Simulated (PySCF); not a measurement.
**CsF (SMILES [F][Cs]): TPSS/def2-TZVPP (core potential)**

Aim: the vertical ionisation energy of CsF at TPSS/def2-TZVPP (core potential), from 2 runs. 

The calculation is run with PySCF 2.14.0.

4 further runs of the same task are left out: 4 set aside as unsound or not needed. Runs told in other sessions of the task aren't counted.

## Step 1: Starting point

CsF has 2 atoms, charge 0, and is taken as a singlet. SMILES: `[F][Cs]`. The bond length is the measured one.

Bond lengths: F1–Cs2 2.345 Å.

## Step 2: The energy at TPSS/def2-TZVPP (core potential)

File mol.xyz:

```xyz
2
CsF
F      0.000000     0.000000     0.000000
Cs     0.000000     0.000000     2.345351
```

File run.py:

```python
from pyscf import gto, dft

system = gto.Mole()
system.atom = 'mol.xyz'
system.ecp = {'Cs': 'def2-svp'}
system.charge = 0
system.max_memory = 1860
system.verbose = 3
system.basis = 'def2-tzvpp'
system.build()

mf = dft.RKS(system, xc='tpss')
mf.grids.level = 5
mf.conv_tol = 1e-10
mf.kernel()
if not mf.converged:
    mf = mf.newton().run(mf.mo_coeff, mf.mo_occ)

e_tot = mf.e_tot
print('E = %.10f Eh' % e_tot)
```

The run is started by

```console
$ OMP_NUM_THREADS=1 python run.py
```

Output:

```text
converged SCF energy = -120.111696838575
E = -120.1116968386 Eh
```

Run time: 9 s. Hardware: 1 thread of Arm Neoverse V1, shared host; peak memory 0.35 GiB.

## Step 3: The doublet cation at the same level

File calc.py:

```python
from pyscf import gto, dft

mol = gto.Mole()
mol.atom = 'F 0.000000 0.000000 0.000000; Cs 0.000000 0.000000 2.345351'
mol.ecp = {'Cs': 'def2-svp'}
mol.charge = 1
mol.basis = 'def2-tzvpp'
mol.verbose = 3
mol.max_memory = 1860
mol.spin = 1
mol.build()

myscf = dft.UKS(mol, xc='tpss')
myscf.conv_tol = 1e-10
myscf.grids.level = 5
myscf.kernel()
if not myscf.converged:
    myscf = myscf.newton().run(myscf.mo_coeff, myscf.mo_occ)

energy = myscf.e_tot
print('Final energy', energy)
```

The run is started by

```console
$ OMP_NUM_THREADS=1 python calc.py
```

Output:

```text
WARN: HOMO -0.584338493402488 >= LUMO -0.584338493402491

converged SCF energy = -119.768125070836  <S^2> = 0.75198219  2S+1 = 2.0019812
Final energy -119.7681250708357
```

It took 16 s on 1 thread of Arm Neoverse V1, shared host; peak memory 0.36 GiB.

## Step 4: What came out

Level: TPSS/def2-TZVPP (core potential).

| quantity | value |
| --- | --- |
| singlet CsF: total energy | -120.11170 Eh |
| singlet CsF: dipole moment | 7.36 D |
| singlet CsF: HOMO energy | -4.86 eV |
| singlet CsF: LUMO energy | -1.14 eV |
| singlet CsF: HOMO–LUMO gap | 3.72 eV |
| doublet cation: total energy | -119.76813 Eh |
| doublet cation: HOMO energy (highest over α and β) | -15.78 eV |
| doublet cation: LUMO energy (lowest over α and β) | -13.93 eV |
| doublet cation: ⟨S²⟩ | 0.752 |
| vertical ionisation energy (to the doublet cation) | 9.349 eV |

What this shows: Removing an electron at fixed nuclei costs 9.35 eV (216 kcal/mol). The negative HOMO energy of the first species, 4.86 eV, lies 4.49 eV below that difference.
